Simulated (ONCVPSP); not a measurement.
# An ONCV potential for As, from input to tests

Aim: build the potential from the settings below, then test how well it stands in for the atom: other configurations, scattering, ghost states and the plane-wave cutoff that it needs.

Method: ONCVPSP 4.0.1, LDA (Perdew-Zunger), scalar-relativistic.

**1. The atom and the settings**

The settings as typed:

```
element                 : arsenic (As, Z = 33)
type                    : optimised norm-conserving Vanderbilt (ONCV)
frozen core             : [Ar]
valence charge          : 15
reference configuration : 3d10 4s2 4p2 (charge +1)
partial waves           : 4s: rc 1.40 bohr, ncon 4, nbas 9, qcut 5.2 1/bohr, 2 projectors, debl 1.8 Ha; 4p: rc 1.45 bohr, ncon 3, nbas 6, qcut 6.9 1/bohr, 2 projectors, debl 2.6 Ha; 3d: rc 1.15 bohr, ncon 4, nbas 8, qcut 12 1/bohr, 2 projectors, debl 1.6 Ha
local potential         : polynomial inside 0.90 bohr (lpopt 5, dvloc0 -1 Ha)
core correction         : polynomial model core, fcfact 0.2
```

The outer shells as boxes (Hund's rule for the drawing; the calculation is spin-unpolarised):

```
[Ar] core
3d [↑↓][↑↓][↑↓][↑↓][↑↓]
4s [↑↓]
4p [↑ ][↑ ][  ]
```

An earlier all-electron run gives the scale for the radii.

All-electron outer shells of the reference configuration (LDA (Perdew-Zunger), scalar-relativistic, ld1.x):

```json
{"shell": "3s", "level (eV)": "-199.30", "outermost node (bohr)": "0.25", "outermost maximum (bohr)": "0.52"}
{"shell": "3p", "level (eV)": "-143.22", "outermost node (bohr)": "0.22", "outermost maximum (bohr)": "0.52"}
{"shell": "3d", "level (eV)": "-50.68", "outermost node (bohr)": "–", "outermost maximum (bohr)": "0.47"}
{"shell": "4s", "level (eV)": "-23.61", "outermost node (bohr)": "0.73", "outermost maximum (bohr)": "1.59"}
{"shell": "4p", "level (eV)": "-13.54", "outermost node (bohr)": "0.78", "outermost maximum (bohr)": "1.90"}
```

**2. Generation**

Contents of As.dat:

```
# ATOM AND REFERENCE CONFIGURATION
# atsym  z   nc   nv     iexc    psfile
  As 33.00    5    3        3      upf
#
#   n    l    f
    1    0    2.00
    2    0    2.00
    2    1    6.00
    3    0    2.00
    3    1    6.00
    3    2   10.00
    4    0    2.00
    4    1    2.00
#
# PSEUDOPOTENTIAL AND OPTIMIZATION
# lmax
    2
#
#   l,   rc,      ep,       ncon, nbas, qcut
    0    1.40    0.00    4    9    5.20
    1    1.45    0.00    3    6    6.90
    2    1.15    0.00    4    8   12.00
#
# LOCAL POTENTIAL
# lloc, lpopt,  rc(5),   dvloc0
    4    5    0.90   -1.00
#
# VANDERBILT-KLEINMAN-BYLANDER PROJECTORs
# l, nproj, debl
    0    2    1.80
    1    2    2.60
    2    2    1.60
#
# MODEL CORE CHARGE
# icmod, fcfact, rcfact
    1    0.20    0.00
#
# LOG DERIVATIVE ANALYSIS
# epsh1, epsh2, depsh
   -3.00    5.00    0.02
#
# OUTPUT GRID
# rlmax, drl
    6.00    0.01
#
# TEST CONFIGURATIONS
# ncnf
    4
# nvcnf
#   n    l    f
    3
    3    2   10.00
    4    0    2.00
    4    1    3.00
#
    3
    3    2   10.00
    4    0    2.00
    4    1    1.00
#
    3
    3    2   10.00
    4    0    2.00
    4    1    0.00
#
    3
    3    2    9.00
    4    0    2.00
    4    1    3.00
#
```

Run with:

```
$ oncvpsp.x < As.dat > As.out
```

Output in As.out (without the consistency checks and plot data):

```text
ONCVPSP  (Optimized Norm-Conservinng Vanderbilt PSeudopotential)
scalar-relativistic version 4.0.1

#   n    l    f        energy (Ha)
    1    0    2.00    -4.3028738E+02
    2    0    2.00    -5.4910024E+01
    2    1    6.00    -4.8245494E+01
    3    0    2.00    -7.3243119E+00
    3    1    6.00    -5.2631771E+00
    3    2   10.00    -1.8622998E+00
    4    0    2.00    -8.6755104E-01
    4    1    2.00    -4.9775761E-01

Reference configufation results
  iterations    22
  all-electron total energy (Ha)   -2.25740819D+03

Begin loop to  construct optimized pseudo wave functions
and semi-local pseudopoentials for all angular momenta

   Wellstate for l =  0  n =  6
     eigenvalue =   0.9324
     asymptotic potential =   1.4324
     half-point radius =  4.6265

Calculating optimized projector #   1

 for l=   0

    Fraction of norm inside rc  0.249104
    Optimizing pswf for qcut=   5.19 a_B^-1,  ecut=  13.45 Ha
    Residual kinetic energy error=  1.69D-04 Ha

    Energy error per electron        Cutoff
         Ha          eV             Ha
         0.01000     0.27211        7.45
         0.00100     0.02721       10.43
         0.00010     0.00272       41.78
         0.00001     0.00027      119.52

Calculating optimized projector #   2

 for l=   0

    Fraction of norm inside rc  0.064646
    Optimizing pswf for qcut=   5.19 a_B^-1,  ecut=  13.45 Ha
    Residual kinetic energy error=  1.15D-03 Ha

    Energy error per electron        Cutoff
         Ha          eV             Ha
         0.01000     0.27211        9.36
         0.00100     0.02721       13.70
         0.00010     0.00272       19.47
         0.00001     0.00027      143.07

   Wellstate for l =  1  n =  6
     eigenvalue =   2.1022
     asymptotic potential =   2.6022
     half-point radius =  3.5277

Calculating optimized projector #   1

 for l=   1

    Fraction of norm inside rc  0.149966
    Optimizing pswf for qcut=   6.90 a_B^-1,  ecut=  23.81 Ha
    Residual kinetic energy error=  5.30D-05 Ha

    Energy error per electron        Cutoff
         Ha          eV             Ha
         0.01000     0.27211        2.72
         0.00100     0.02721        8.82
         0.00010     0.00272       21.00
         0.00001     0.00027       60.60

Calculating optimized projector #   2

 for l=   1

    Fraction of norm inside rc  0.086236
    Optimizing pswf for qcut=   6.90 a_B^-1,  ecut=  23.81 Ha
    Residual kinetic energy error=  3.46D-03 Ha

    Energy error per electron        Cutoff
         Ha          eV             Ha
         0.01000     0.27211       19.86
         0.00100     0.02721       39.41
         0.00010     0.00272       81.48

WARNING wellstate: negative energy specified for n= 4 l=  2
WARNING scattering state with energy  0.25000000
WARNING will be used for the first projector

   Wellstate for l =  2  n =  4
     eigenvalue =   0.2500
     asymptotic potential =   0.7500
     half-point radius =  2.9083

Calculating optimized projector #   1

 for l=   2

    Fraction of norm inside rc  0.905166
    Optimizing pswf for qcut=  11.98 a_B^-1,  ecut=  71.79 Ha
    Residual kinetic energy error=  3.89D-04 Ha

    Energy error per electron        Cutoff
         Ha          eV             Ha
         0.01000     0.27211       59.52
         0.00100     0.02721       67.84
         0.00010     0.00272      150.20
         0.00001     0.00027      213.05

Calculating optimized projector #   2

 for l=   2

    Fraction of norm inside rc  0.046947
    Optimizing pswf for qcut=  11.98 a_B^-1,  ecut=  71.79 Ha
    Residual kinetic energy error=  1.87D-04 Ha

    Energy error per electron        Cutoff
         Ha          eV             Ha
         0.01000     0.27211       53.27
         0.00100     0.02721       64.68
         0.00010     0.00272       76.94
         0.00001     0.00027      191.42

Construct Vanderbilt / Kleinmman-Bylander projectors

B matrix Hermiticity error, ll=   0
   1   2   -9.6849E-05

  Orthonormal projector coefficients  1.5601E+01  6.6060E+00

B matrix Hermiticity error, ll=   1
   1   2   -1.3013E-04

  Orthonormal projector coefficients -1.0121E+01  4.2492E+00

B matrix Hermiticity error, ll=   2
   1   2    2.8381E-04

  Orthonormal projector coefficients -1.2377E+01 -4.8020E+00

Model core correction analysis
  based on d2Exc/dn_idn_j

d2excae - all-electron derivatives

   -3.494586D-02   -5.316142D-03   -2.920082D-03
   -5.316508D-03   -7.051045D-03   -3.784169D-03
   -2.920084D-03   -3.783832D-03   -2.064881D-03

d2excps - pseudofunction derivatives with no core correction

   -5.520378D-02   -6.205240D-03   -3.248171D-03
   -6.205216D-03   -8.353148D-03   -4.538974D-03
   -3.248258D-03   -4.539297D-03   -2.481216D-03

rms 2nd derivative error    6.792056E-03

Polynomial model core charge

d2excps - pseudofunction derivatives with core correction

   -4.611645D-02   -5.182644D-03   -2.725091D-03
   -5.182959D-03   -7.391194D-03   -4.035151D-03
   -2.725102D-03   -4.034874D-03   -2.215481D-03

rms 2nd derivative error    3.729137E-03

Pseudoatom total energy -106.013062

Diagnostic tests using Vanderbilt-Kleinman-Bylander pseudopotentials
  1 or more projectors used as specified by nproj input data

   l    rcore       rmatch      e in        delta e   norm test  slope test

   0   1.4053846   1.4480552  -0.8675510  -0.0000013   1.0000545   1.0000288
run_diag: lschvkbbe ERROR   2   1   0  60  9.32448966E-01  7.89204069E-01
   0   1.4053846   1.4480552   0.9324490  -0.1432449   0.0972754   0.1119190

   1   1.4567435   1.5009734  -0.4977576  -0.0000245   1.0000348   1.0002314
run_diag: lschvkbbe ERROR   2   2   1  60  2.10224239E+00  1.84201815E+00
   1   1.4567435   1.5009734   2.1022424  -0.2602242   0.1424660   0.1809183

   2   1.1536175   1.1886438  -1.8622998  -0.0000131   1.0002288   1.0002547
   2   1.1536175   1.1886438   0.2500000   0.0000306   1.0003700   1.0003700

 Testing for bound ghosts
   n   l    E NL Schr. Eq   E Basis Diag.   E Cutoff

       0                       -5.061117    175.33  WARNING - GHOST(-)
   1   0       -0.867552       -0.854844    175.33

       1                       -2.787802     71.50  WARNING - GHOST(-)
   2   1       -0.497782       -0.462528     71.50

   3   2       -1.862313       -1.862114    259.60

 Testing for highly-localized positive-energy ghosts
       l    <radius>/rc     E Basis Diag.   E Cutoff

       0        0.751297       25.954319    175.33  WARNING - GHOST(+)

Test configuration 0

   n   l     f        eae           eps        diff
   1   0  2.0000 -430.28737773
   2   0  2.0000  -54.91002428
   2   1  6.0000  -48.24549351
   3   0  2.0000   -7.32431191
   3   1  6.0000   -5.26317712
   3   2 10.0000   -1.86229977   -1.86231285   -1.31D-05
   4   0  2.0000   -0.86755104   -0.86755232   -1.28D-06
   4   1  2.0000   -0.49775761   -0.49778211   -2.45D-05

    Total energies and differences
      AE_ref= -2.25740819D+03  AE_tst= -2.25740819D+03  dif=  0.00D+00
      PS_ref= -1.06013062D+02  PS_tst= -1.06013062D+02  dif= -2.84D-14
      PSP excitation error=  2.84D-14

Test configuration 1

   n   l     f        eae           eps        diff
   1   0  2.0000 -429.92288395
   2   0  2.0000  -54.54863670
   2   1  6.0000  -47.88367816
   3   0  2.0000   -6.96390735
   3   1  6.0000   -4.90283876
   3   2 10.0000   -1.50280753   -1.50372835   -9.21D-04
   4   0  2.0000   -0.54031407   -0.54026153    5.25D-05
   4   1  3.0000   -0.19651618   -0.19650311    1.31D-05

    Total energies and differences
      AE_ref= -2.25740819D+03  AE_tst= -2.25775089D+03  dif= -3.43D-01
      PS_ref= -1.06013062D+02  PS_tst= -1.06355814D+02  dif= -3.43D-01
      PSP excitation error=  5.19D-05

Test configuration 2

   n   l     f        eae           eps        diff
   1   0  2.0000 -430.72348957
   2   0  2.0000  -55.33967928
   2   1  6.0000  -48.67600234
   3   0  2.0000   -7.75157897
   3   1  6.0000   -5.69025512
   3   2 10.0000   -2.28762097   -2.28541809    2.20D-03
   4   0  2.0000   -1.24128072   -1.24136803   -8.73D-05
   4   1  1.0000   -0.84367331   -0.84375136   -7.81D-05

    Total energies and differences
      AE_ref= -2.25740819D+03  AE_tst= -2.25674073D+03  dif=  6.67D-01
      PS_ref= -1.06013062D+02  PS_tst= -1.05345453D+02  dif=  6.68D-01
      PSP excitation error= -1.51D-04

Test configuration 3

   n   l     f        eae           eps        diff
   1   0  2.0000 -431.21965938
   2   0  2.0000  -55.82549793
   2   1  6.0000  -49.16316711
   3   0  2.0000   -8.23322218
   3   1  6.0000   -6.17154560
   3   2 10.0000   -2.76610489   -2.75984608    6.26D-03
   4   0  2.0000   -1.64866410   -1.64880727   -1.43D-04

    Total energies and differences
      AE_ref= -2.25740819D+03  AE_tst= -2.25571028D+03  dif=  1.70D+00
      PS_ref= -1.06013062D+02  PS_tst= -1.04314760D+02  dif=  1.70D+00
      PSP excitation error= -3.90D-04

Test configuration 4

psatom: WARNING lschvkbb convergence error n,l,iter=   1   0  29
ea(ii),et,emin,emax -9.202862E-01 -9.262539E-01 -9.262539E-01 -9.262539E-01
run_config: WARNING for fully non-local PS atom, stg. 1
 WARNING no output for configuration 5
```

Run time: 3.3 s. Hardware: 1 thread, shared host.

The projector energies used in the d channel were -1.862, 0.250 Ha; the program set a typed value aside.

All-electron and pseudo partial waves u(r) = r·R(r), from the program's wave files:

| r (bohr) | 4s AE | 4s PS | 4p AE | 4p PS |
| --- | --- | --- | --- | --- |
| 0.072 | 0.0724 | 0.0019 | 0.1652 | 0.0023 |
| 0.145 | 0.2414 | 0.0057 | 0.1560 | 0.0092 |
| 0.217 | 0.0792 | 0.0134 | -0.0020 | 0.0204 |
| 0.290 | -0.1605 | 0.0277 | -0.1681 | 0.0359 |
| 0.362 | -0.3284 | 0.0498 | -0.2749 | 0.0550 |
| 0.435 | -0.3931 | 0.0811 | -0.3144 | 0.0780 |
| 0.507 | -0.3676 | 0.1203 | -0.2977 | 0.1042 |
| 0.580 | -0.2793 | 0.1678 | -0.2413 | 0.1345 |
| 0.652 | -0.1565 | 0.2217 | -0.1616 | 0.1678 |
| 0.725 | -0.0164 | 0.2828 | -0.0682 | 0.2050 |
| 0.798 | 0.1254 | 0.3489 | 0.0295 | 0.2453 |
| 0.870 | 0.2581 | 0.4163 | 0.1246 | 0.2877 |
| 0.942 | 0.3785 | 0.4830 | 0.2151 | 0.3320 |
| 1.015 | 0.4853 | 0.5475 | 0.2999 | 0.3781 |
| 1.088 | 0.5759 | 0.6078 | 0.3765 | 0.4246 |
| 1.160 | 0.6492 | 0.6624 | 0.4436 | 0.4700 |
| 1.232 | 0.7077 | 0.7114 | 0.5021 | 0.5142 |
| 1.305 | 0.7529 | 0.7533 | 0.5531 | 0.5570 |
| 1.378 | 0.7854 | 0.7853 | 0.5959 | 0.5965 |
| 1.450 | 0.8063 | 0.8062 | 0.6308 | 0.6307 |
| 1.522 | 0.8175 | 0.8175 | 0.6588 | 0.6587 |
| 1.595 | 0.8205 | 0.8205 | 0.6808 | 0.6808 |
| 1.668 | 0.8163 | 0.8162 | 0.6970 | 0.6969 |
| 1.740 | 0.8062 | 0.8062 | 0.7078 | 0.7078 |
| 1.812 | 0.7912 | 0.7912 | 0.7141 | 0.7141 |
| 1.885 | 0.7720 | 0.7719 | 0.7163 | 0.7163 |

Densities times 4π (e/bohr³); a dash where the program caps the true core:

| r (bohr) | pseudo valence | true core | model core |
| --- | --- | --- | --- |
| 0.072 | 0.2139 | – | 19.33 |
| 0.217 | 12.23 | – | 19.07 |
| 0.362 | 46.85 | 100.3 | 17.85 |
| 0.507 | 62.21 | 61.91 | 15.2 |
| 0.652 | 42.48 | 30.15 | 11.4 |
| 0.798 | 19.05 | 12.16 | 7.264 |
| 0.942 | 7.992 | 4.582 | 3.833 |
| 1.088 | 4.17 | 1.643 | 1.61 |
| 1.232 | 2.623 | 0.5887 | 0.5887 |
| 1.378 | 1.824 | 0.2065 | 0.2065 |
| 1.522 | 1.357 | 0.07354 | 0.07354 |
| 1.668 | 1.034 | 0.02588 | 0.02588 |
| 1.812 | 0.7984 | 0.00926 | 0.00926 |

**3. The configuration tests of the same run**

1 test gave no usable energy difference (3d9 4s2 4p3).

The tests as a table, with energies relative to 3d10 4s2 4p2.

| valence configuration | charge | ΔE all-electron (eV) | error AE − PS (meV) |
| --- | --- | --- | --- |
| 3d10 4s2 4p3 | 0 | -9.325 | +1.4 |
| 3d10 4s2 4p1 | +2 | 18.162 | -4.1 |
| 3d10 4s2 4p0 | +3 | 46.203 | -11 |

**4. Logarithmic derivatives**

Taken from the files of the generation run. The phase is arctan(r·R′/R) of the radial function R, unwrapped, with energies in Ha. A pole is an energy at which the radial function vanishes at the test radius. The pseudo phase is shifted by a multiple of π to meet the all-electron one at the reference energy. Levels narrower than the energy grid can be missing from the poles. The last column is the largest difference on the grid between −0.5 and +0.5 Ha.

| channel | radius (bohr) | reference (Ha) | poles AE | poles PS | window around the reference with phases within 0.05 rad (Ha) | largest difference near zero (rad) |
| --- | --- | --- | --- | --- | --- | --- |
| s | 1.42 | -0.87 | 4.10 | 4.14 | the whole range | 0.000 |
| p | 1.47 | -0.50 | 4.47 | -2.77, 4.53 | above -2.3 | 0.001 |
| d | 1.17 | -1.86 | -1.17 | -1.17 | the whole range | 0.000 |

Phases (rad) along the scan:

| E (Ha) | p AE | p PS | d AE | d PS |
| --- | --- | --- | --- | --- |
| -2.98 | 1.142 | 3.928 | 0.417 | 0.417 |
| -2.54 | 1.070 | 1.181 | -0.279 | -0.279 |
| -2.10 | 0.972 | 1.005 | -1.001 | -1.001 |
| -1.66 | 0.826 | 0.839 | -1.367 | -1.367 |
| -1.22 | 0.596 | 0.600 | -1.556 | -1.556 |
| -0.78 | 0.231 | 0.232 | -1.676 | -1.676 |
| -0.34 | -0.248 | -0.248 | -1.769 | -1.769 |
| 0.10 | -0.678 | -0.677 | -1.853 | -1.853 |
| 0.54 | -0.964 | -0.963 | -1.939 | -1.939 |
| 0.98 | -1.142 | -1.142 | -2.038 | -2.037 |
| 1.42 | -1.259 | -1.259 | -2.160 | -2.160 |
| 1.86 | -1.340 | -1.340 | -2.325 | -2.324 |
| 2.30 | -1.401 | -1.401 | -2.556 | -2.554 |
| 2.74 | -1.447 | -1.447 | -2.875 | -2.871 |
| 3.18 | -1.485 | -1.485 | -3.258 | -3.252 |
| 3.62 | -1.518 | -1.517 | -3.619 | -3.612 |
| 4.06 | -1.546 | -1.544 | -3.893 | -3.886 |
| 4.50 | -1.572 | -1.569 | -4.085 | -4.079 |
| 4.94 | -1.597 | -1.593 | -4.219 | -4.213 |

**5. Plane-wave cutoff and ghosts**

From the same output: the cutoffs (Ha) at which the residual kinetic energy of the hardest occupied pseudo-wave falls to 1 and 0.1 mHa per electron are 68 Ha and 150 Ha.

The program's own ghost test: GHOST(-) flagged for s at -137.7 eV, p at -75.9 eV; GHOST(+) flagged for s at 706.3 eV.

Cutoff (Ha) at which the first wave of each channel reaches a given error (Ha per electron):

| error | s | p | d |
| --- | --- | --- | --- |
| 1.0e-02 | 7.5 | 2.7 | 59.5 |
| 3.2e-03 | 9.0 | 6.3 | 63.8 |
| 1.0e-03 | 10.4 | 8.8 | 67.8 |
| 3.2e-04 | 12.0 | 14.7 | 75.7 |
| 1.0e-04 | 41.8 | 21.0 | 150.2 |
| 3.2e-05 | 106.1 | 40.4 | 179.1 |
| 1.0e-05 | 119.5 | 60.6 | 213.1 |

**6. Results**

| quantity | value |
| --- | --- |
| cutoffs for 1 and 0.1 mHa per electron, occupied waves | 68 Ha and 150 Ha |
| bound ghosts | s at -137.72 eV, p at -75.86 eV |
| GHOST(+) flags | s at 706 eV |
| largest test error (AE − PS) | -11 meV, for 3d10 4s2 4p0 (1 test unsolved) |
| largest phase difference near zero energy, channels read | 0.001 rad |
| rms error of d²Exc/dn², without and with the model core | 6.79 and 3.73 mHa |
| projector energies reset by the program | d: -1.862, 0.250 Ha |

In words: It has a bound ghost (s, p), a state that the atom doesn't have, and that rules the file out. By total energies transferability is good where solved: the largest error is 11 meV on 46.2 eV, for 3d10 4s2 4p0. Atomic tests can pass in spite of a ghost, since they solve only for the levels asked. Of the tests 1 gave no usable energy difference, which is a warning in itself. By its cutoff, 68 Ha for the looser tolerance, it is very hard. At the looser tolerance the 3d wave is the slowest; 4s needs 10 Ha. Near zero energy the phases of the channels with partial waves agree within 0.001 rad. The pseudo curves have a pole with no partner nearby in the atom's: p at -2.77 Ha. The program also flags highly localised states, GHOST(+) (s).
